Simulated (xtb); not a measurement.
# [TaCl2O2]− ([TaO2Cl2]-): a chain of runs

Aim: a structure relaxation (GFN0-xTB), then the harmonic vibrations of [TaCl2O2]− ([TaO2Cl2]-). 

The calculation is run with xtb 6.7.1.

1 further run of the same task is left out (set aside as unsound or not needed).

## (1) The system as given

[TaCl2O2]−: 5 atoms, total charge -1, spin state singlet. SMILES: `[O]=[Ta-](=[O])([Cl])[Cl]`. Geometry: a GFN2-xTB relaxation, a rough one for these elements and not checked as a minimum. The run starts from this shape.

Bond lengths: Ta1–O2 1.723 Å, Ta1–O3 1.723 Å, Ta1–Cl4 2.283 Å, Ta1–Cl5 2.283 Å. Angles: O2–Ta1–O3 116.7°, O2–Ta1–Cl4 108.6°, O2–Ta1–Cl5 108.5°, O3–Ta1–Cl4 108.7°, O3–Ta1–Cl5 108.4°, Cl4–Ta1–Cl5 105.4°.

## (2) A structure relaxation at GFN0-xTB (run 1)

The input, .CHRG:

```
-1
```

The input, .UHF:

```
0
```

The input, start.xyz:

```xyz
5
[TaO2Cl2]-
Ta     0.157170     0.001060     0.109730
O      0.057610    -0.015810     1.829400
O      1.738880     0.005150    -0.573600
Cl    -0.981280     1.821160    -0.667590
Cl    -0.972390    -1.811560    -0.697940
```

Command:

```console
$ xtb start.xyz --gfn 0 --opt vtight --molden | tee start.out
```

Standard output:

```text
* xtb version 6.7.1
   ID    Z sym.   atoms
    1   73 Ta     1
    2    8 O      2, 3
    3   17 Cl     4, 5

           -------------------------------------------------
          |                Calculation Setup                |
           -------------------------------------------------

          program call               : xtb start.xyz --gfn 0 --opt vtight --molden
          coordinate file            : start.xyz
          omp threads                :                     1

           -------------------------------------------------
          |                 G F N 0 - x T B                 |
           -------------------------------------------------

      * Hamiltonian:
        H0-scaling (s, p, d)           2.000000    2.486800    2.270000
        zeta-weighting                 1.000000
      * Dispersion:
        s8                             2.850000
        a1                             0.800000
        a2                             4.600000
        s9                             0.000000
      * Repulsion:
        kExp                           1.500000
        rExp                           1.000000
      * Coulomb:
        alpha                          0.000000
        third order                    atomic
        anisotropic                    false
      * Polar bond correction:
        rad-shift                      0.053700
        strength                      -0.012900
        en-exp                         3.484700
        en-scale                       0.509700

          ...................................................
          :                      SETUP                      :
          :.................................................:
          :  # basis functions                  38          :
          :  # atomic orbitals                  35          :
          :  # shells                           13          :
          :  # electrons                        32          :
          :  electronic temp.          300.0000000     K    :
          :  accuracy                    1.0000000          :
          :  -> integral cutoff          0.2500000E+02      :
          :  -> integral neglect         0.1000000E-07      :
          ...................................................
  Checking positiv definite overlap ...  done.

         #    Occupation            Energy/Eh            Energy/eV
      -------------------------------------------------------------
         1        2.0000           -0.9843717             -26.7861
       ...           ...                  ...                  ...
        10        2.0000           -0.4497502             -12.2383
        11        2.0000           -0.4470466             -12.1648
        12        2.0000           -0.4392240             -11.9519
[... 8 lines of this table left out ...]
        21                         -0.1519459              -4.1347
       ...                                ...                  ...
        35                          0.2466147               6.7107
      -------------------------------------------------------------
                  HL-Gap            0.1830185 Eh            4.9802 eV
             Fermi-level            0.0000000 Eh            0.0000 eV

 EHT (total)                   0 d,  0 h,  0 min,  0.002 sec
 EHT setup                      ...        0 min,  0.000 sec (  2.352%)
 Coordination number            ...        0 min,  0.000 sec (  0.958%)
 EEQ model density              ...        0 min,  0.000 sec (  0.991%)
 D4 Dispersion                  ...        0 min,  0.000 sec (  3.371%)
 Integral evaluation            ...        0 min,  0.001 sec ( 29.341%)
 Cholesky factorization         ...        0 min,  0.000 sec (  1.402%)
 Zeroth order Hamiltonian       ...        0 min,  0.000 sec ( 11.713%)
 Gradient calculation           ...        0 min,  0.001 sec ( 47.538%)

         :::::::::::::::::::::::::::::::::::::::::::::::::::::
         ::                     SUMMARY                     ::
         :::::::::::::::::::::::::::::::::::::::::::::::::::::
         :: total energy             -18.590331519286 Eh    ::
         :: gradient norm              0.021998484589 Eh/a0 ::
         :: HOMO-LUMO gap              4.980186613332 eV    ::
         ::.................................................::
         :: H0 energy                -17.299396972411 Eh    ::
         :: repulsion energy           0.039876101539 Eh    ::
         :: electrostat energy        -1.328927955388 Eh    ::
         :: -> Gsolv                   0.000000000000 Eh    ::
         ::    -> Gsasa                0.000000000000 Eh    ::
         ::    -> Gshift               0.000000000000 Eh    ::
         :: dispersion energy         -0.001882693025 Eh    ::
         :: short-range corr.          0.000000000000 Eh    ::
         :: add. restraining           0.000000000000 Eh    ::
         :: total charge              -1.000000000000 e     ::
         :::::::::::::::::::::::::::::::::::::::::::::::::::::

[... 26 lines left out ...]
          :   energy convergence         0.1000000E-06 Eh   :
          :   grad. convergence          0.2000000E-03 Eh/α :
[... 20 lines left out ...]
 * total energy  :   -18.5903315 Eh     change        0.0000000E+00 Eh
[... 8 lines left out ...]
 * total energy  :   -18.5909563 Eh     change       -0.6247949E-03 Eh
[... 8 lines left out ...]
 * total energy  :   -18.5913495 Eh     change       -0.3931790E-03 Eh
[... 8 lines left out ...]
 * total energy  :   -18.5913928 Eh     change       -0.4328133E-04 Eh
[... 8 lines left out ...]
 * total energy  :   -18.5914045 Eh     change       -0.1169312E-04 Eh
[... 8 lines left out ...]
 * total energy  :   -18.5914301 Eh     change       -0.2565191E-04 Eh
[... 8 lines left out ...]
 * total energy  :   -18.5914308 Eh     change       -0.6830694E-06 Eh
[... 8 lines left out ...]
 * total energy  :   -18.5914308 Eh     change       -0.3601576E-07 Eh
[... 4 lines left out ...]
   *** GEOMETRY OPTIMIZATION CONVERGED AFTER 8 ITERATIONS ***
[... 2 lines left out ...]
 total energy gain   :        -0.0010993 Eh       -0.6898 kcal/mol
[... 15 lines left out ...]
 final structure:
[... 25 lines left out ...]
          |                Final Singlepoint                |
[... 16 lines left out ...]
         #    Occupation            Energy/Eh            Energy/eV
      -------------------------------------------------------------
         1        2.0000           -0.9844707             -26.7888
       ...           ...                  ...                  ...
        10        2.0000           -0.4497444             -12.2382
        11        2.0000           -0.4448816             -12.1058
        12        2.0000           -0.4386780             -11.9370
[... 8 lines of this table left out ...]
        21                         -0.1533441              -4.1727
       ...                                ...                  ...
        35                          0.2477700               6.7422
      -------------------------------------------------------------
                  HL-Gap            0.1770352 Eh            4.8174 eV
             Fermi-level            0.0000000 Eh            0.0000 eV

 EHT (total)                   0 d,  0 h,  0 min,  0.001 sec
 EHT setup                      ...        0 min,  0.000 sec (  1.256%)
 Coordination number            ...        0 min,  0.000 sec (  0.315%)
 EEQ model density              ...        0 min,  0.000 sec (  0.512%)
 D4 Dispersion                  ...        0 min,  0.000 sec (  1.498%)
 Integral evaluation            ...        0 min,  0.000 sec ( 32.352%)
 Cholesky factorization         ...        0 min,  0.000 sec (  0.635%)
 Zeroth order Hamiltonian       ...        0 min,  0.000 sec ( 10.092%)
 Gradient calculation           ...        0 min,  0.001 sec ( 50.752%)

         :::::::::::::::::::::::::::::::::::::::::::::::::::::
         ::                     SUMMARY                     ::
         :::::::::::::::::::::::::::::::::::::::::::::::::::::
         :: total energy             -18.591430838638 Eh    ::
         :: gradient norm              0.000014836453 Eh/a0 ::
         :: HOMO-LUMO gap              4.817372951502 eV    ::
         ::.................................................::
         :: H0 energy                -17.294801495609 Eh    ::
         :: repulsion energy           0.033482747165 Eh    ::
         :: electrostat energy        -1.328233619061 Eh    ::
         :: -> Gsolv                   0.000000000000 Eh    ::
         ::    -> Gsasa                0.000000000000 Eh    ::
         ::    -> Gshift               0.000000000000 Eh    ::
         :: dispersion energy         -0.001878471133 Eh    ::
         :: short-range corr.          0.000000000000 Eh    ::
         :: add. restraining           0.000000000000 Eh    ::
         :: total charge              -1.000000000000 e     ::
         :::::::::::::::::::::::::::::::::::::::::::::::::::::

           -------------------------------------------------
          |                Property Printout                |
           -------------------------------------------------

    * Orbital Energies and Occupations

         #    Occupation            Energy/Eh            Energy/eV
      -------------------------------------------------------------
         1        2.0000           -0.9844707             -26.7888
       ...           ...                  ...                  ...
         4        2.0000           -0.6498032             -17.6820
         5        2.0000           -0.4647532             -12.6466
         6        2.0000           -0.4614484             -12.5567
[... 20 lines of this table left out ...]
        27                         -0.0623071              -1.6955
       ...                                ...                  ...
        35                          0.2477700               6.7422
      -------------------------------------------------------------
                  HL-Gap            0.1770352 Eh            4.8174 eV
             Fermi-level            0.0000000 Eh            0.0000 eV

     #   Z          covCN         q      C6AA      α(0)
     1  73 Ta       2.953     0.568   355.021    40.174
     2   8 O        0.722    -0.512    24.029     6.575
     3   8 O        0.722    -0.512    24.029     6.575
     4  17 Cl       0.755    -0.272   105.587    15.706
     5  17 Cl       0.755    -0.272   105.587    15.706

 Mol. C6AA /au·bohr⁶  :       2372.015941
 Mol. C8AA /au·bohr⁸  :     180116.363338
 Mol. α(0) /au        :         84.735313

Wiberg/Mayer (AO) data.
largest (>0.10) Wiberg bond orders for each atom

 ---------------------------------------------------------------------------
     #   Z sym  total        # sym  WBO       # sym  WBO       # sym  WBO
 ---------------------------------------------------------------------------
     1  73 Ta   3.487 --     3 O    1.065     2 O    1.065     4 Cl   0.678
                             5 Cl   0.678
     2   8 O    1.153 --     1 Ta   1.065
     3   8 O    1.153 --     1 Ta   1.065
     4  17 Cl   0.749 --     1 Ta   0.678
     5  17 Cl   0.749 --     1 Ta   0.678
 ---------------------------------------------------------------------------

Topologies differ in total number of bonds
Writing topology from bond orders to xtbtopo.mol

MOs/occ written to file <molden.input>

 dipole moment from electron density (au)
     X       Y       Z
  -1.9490   0.0083  -1.3629  total (Debye):    6.045

           -------------------------------------------------
          |                Geometry Summary                 |
           -------------------------------------------------

      molecular mass/u    :      283.8525606
   center of mass at/Å    :       -0.0261109       0.0001152      -0.0182576
  moments of inertia/u·Å² :        0.2173151E+03   0.3024361E+03   0.3669807E+03
rotational constants/cm⁻¹ :        0.7757230E-01   0.5573949E-01   0.4593602E-01

 * 4 selected distances

     #   Z          #   Z                                           value/Å
     1  73 Ta       2   8 O                                       1.7570283
     1  73 Ta       3   8 O                                       1.7570234 (min)
     1  73 Ta       4  17 Cl                                      2.2615799
     1  73 Ta       5  17 Cl                                      2.2615887 (max)

 * 2 distinct bonds (by element types)

   Z      Z             #   av. dist./Å        max./Å        min./Å
   8 O   73 Ta          2     1.7570258     1.7570283     1.7570234
  17 Cl  73 Ta          2     2.2615843     2.2615887     2.2615799

optimized geometry written to: xtbopt.xyz

           -------------------------------------------------
          | TOTAL ENERGY              -18.591430838638 Eh   |
          | GRADIENT NORM               0.000014836453 Eh/α |
          | HOMO-LUMO GAP               4.817372951502 eV   |
           -------------------------------------------------

------------------------------------------------------------------------
------------------------------------------------------------------------
 total:
 * wall-time:     0 d,  0 h,  0 min,  0.023 sec
 *  cpu-time:     0 d,  0 h,  0 min,  0.023 sec
 * ratio c/w:     1.000 speedup
 SCF:
 * wall-time:     0 d,  0 h,  0 min,  0.002 sec
 *  cpu-time:     0 d,  0 h,  0 min,  0.002 sec
 * ratio c/w:     0.999 speedup
 ANC optimizer:
 * wall-time:     0 d,  0 h,  0 min,  0.014 sec
 *  cpu-time:     0 d,  0 h,  0 min,  0.014 sec
 * ratio c/w:     1.000 speedup
```

Standard error:

```text
normal termination of xtb
```

It took 0.041 s on 1 thread of Intel Xeon 6975P-C (Granite Rapids), shared host.

The path in brief:

```
step  energy from the first frame kept (eV)
   0                                 0.0000
   1                                -0.0170
   2                                -0.0277
   3                                -0.0289
   4                                -0.0292
   5                                -0.0299
   6                                -0.0299
   7                                -0.0299
```

After the run. Bond lengths: Ta1–O2 1.757 Å, Ta1–O3 1.757 Å, Ta1–Cl4 2.262 Å, Ta1–Cl5 2.262 Å. Angles: O2–Ta1–O3 123.1°, O2–Ta1–Cl4 107.0°, O2–Ta1–Cl5 107.0°, O3–Ta1–Cl4 107.0°, O3–Ta1–Cl5 107.0°, Cl4–Ta1–Cl5 104.3°.

## (3) The harmonic vibrations at GFN0-xTB (run 2)

.CHRG is that of step 2.

.UHF is that of step 2.

The input, geom.xyz:

```xyz
5
start
Ta     0.18075    -0.00076     0.12640
O     -0.01902    -0.01571     1.87197
O      1.75181     0.00837    -0.66024
Cl    -0.95968     1.78949    -0.65410
Cl    -0.95386    -1.78140    -0.68402
```

Command:

```console
$ xtb geom.xyz --gfn 0 --molden --hess > xtb.out 2> xtb.err
```

Standard output, cut to the lines that bear on the results:

```text
* xtb version 6.7.1
[...]
          :  # basis functions                  38          :
[...]
          :  # electrons                        32          :
[...]
 Zeroth order Hamiltonian       ...        0 min,  0.000 sec ( 11.813%)
[...]
         ::                     SUMMARY                     ::
         :::::::::::::::::::::::::::::::::::::::::::::::::::::
         :: total energy             -18.591430838688 Eh    ::
         :: gradient norm              0.000013787026 Eh/a0 ::
         :: HOMO-LUMO gap              4.817357997336 eV    ::
         ::.................................................::
         :: H0 energy                -17.294801641443 Eh    ::
         :: repulsion energy           0.033483004075 Eh    ::
         :: electrostat energy        -1.328233729615 Eh    ::
         :: -> Gsolv                   0.000000000000 Eh    ::
         ::    -> Gsasa                0.000000000000 Eh    ::
         ::    -> Gshift               0.000000000000 Eh    ::
         :: dispersion energy         -0.001878471706 Eh    ::
         :: short-range corr.          0.000000000000 Eh    ::
         :: add. restraining           0.000000000000 Eh    ::
         :: total charge              -1.000000000000 e     ::
         :::::::::::::::::::::::::::::::::::::::::::::::::::::
[...]
        16        2.0000           -0.4315940             -11.7443 (HOMO)
        17                         -0.2545594              -6.9269 (LUMO)
[...]
     #   Z          covCN         q      C6AA      α(0)
     1  73 Ta       2.953     0.568   355.021    40.174
     2   8 O        0.722    -0.512    24.029     6.575
     3   8 O        0.722    -0.512    24.029     6.575
     4  17 Cl       0.755    -0.272   105.587    15.706
     5  17 Cl       0.755    -0.272   105.587    15.706
[...]
          | TOTAL ENERGY              -18.591430838688 Eh   |
          | TOTAL ENTHALPY            -18.577901329816 Eh   |
          | TOTAL FREE ENERGY         -18.621404932809 Eh   |
          | GRADIENT NORM               0.000013787026 Eh/α |
[...]
```

Standard error:

```text
normal termination of xtb
```

It also wrote vibspectrum:

```text
$vibrational spectrum
#  mode     symmetry     wave number   IR intensity    selection rules
#                         cm**(-1)      (km*mol⁻¹)        IR
     1                      -0.00         0.00000          -
     2                      -0.00         0.00000          -
     3                      -0.00         0.00000          -
     4                      -0.00         0.00000          -
     5                       0.00         0.00000          -
     6                       0.00         0.00000          -
     7        a             76.02         0.65855         YES
     8        a             98.45         4.21937         YES
     9        a            103.24         0.00000         NO
    10        a            105.67        12.69200         YES
    11        a            122.64        16.92823         YES
    12        a            249.88         2.29963         YES
    13        a            253.84         1.19626         YES
    14        a            529.75         1.18353         YES
    15        a            530.42         4.12701         YES
$end
```

Run time: 0.074 s. Hardware: 1 thread of Intel Xeon 6975P-C (Granite Rapids), shared host.

## (4) Outcome

| quantity | value |
| --- | --- |
| run 1, GFN0-xTB: total energy at the end | -18.59143 Eh |
| run 1, GFN0-xTB: HOMO energy | -11.74 eV |
| run 1, GFN0-xTB: LUMO energy | -6.93 eV |
| run 1, GFN0-xTB: HOMO–LUMO gap | 4.82 eV |
| run 1, GFN0-xTB: dispersion energy | -4.93 kJ/mol |
| run 1, GFN0-xTB: mean polarisability (D4 model) | 84.7 bohr³ |
| run 2, GFN0-xTB: lowest harmonic wavenumber | 76 cm⁻¹ |
| run 2, GFN0-xTB: highest harmonic wavenumber | 530 cm⁻¹ |
| run 2, GFN0-xTB: zero-point energy | 12.4 kJ/mol |

**Reading.** The optimisation (run 1, GFN0-xTB) took 8 steps and changed the energy by -0.030 eV. All 9 modes (run 2, GFN0-xTB) are real, so the shape is a minimum at this level.
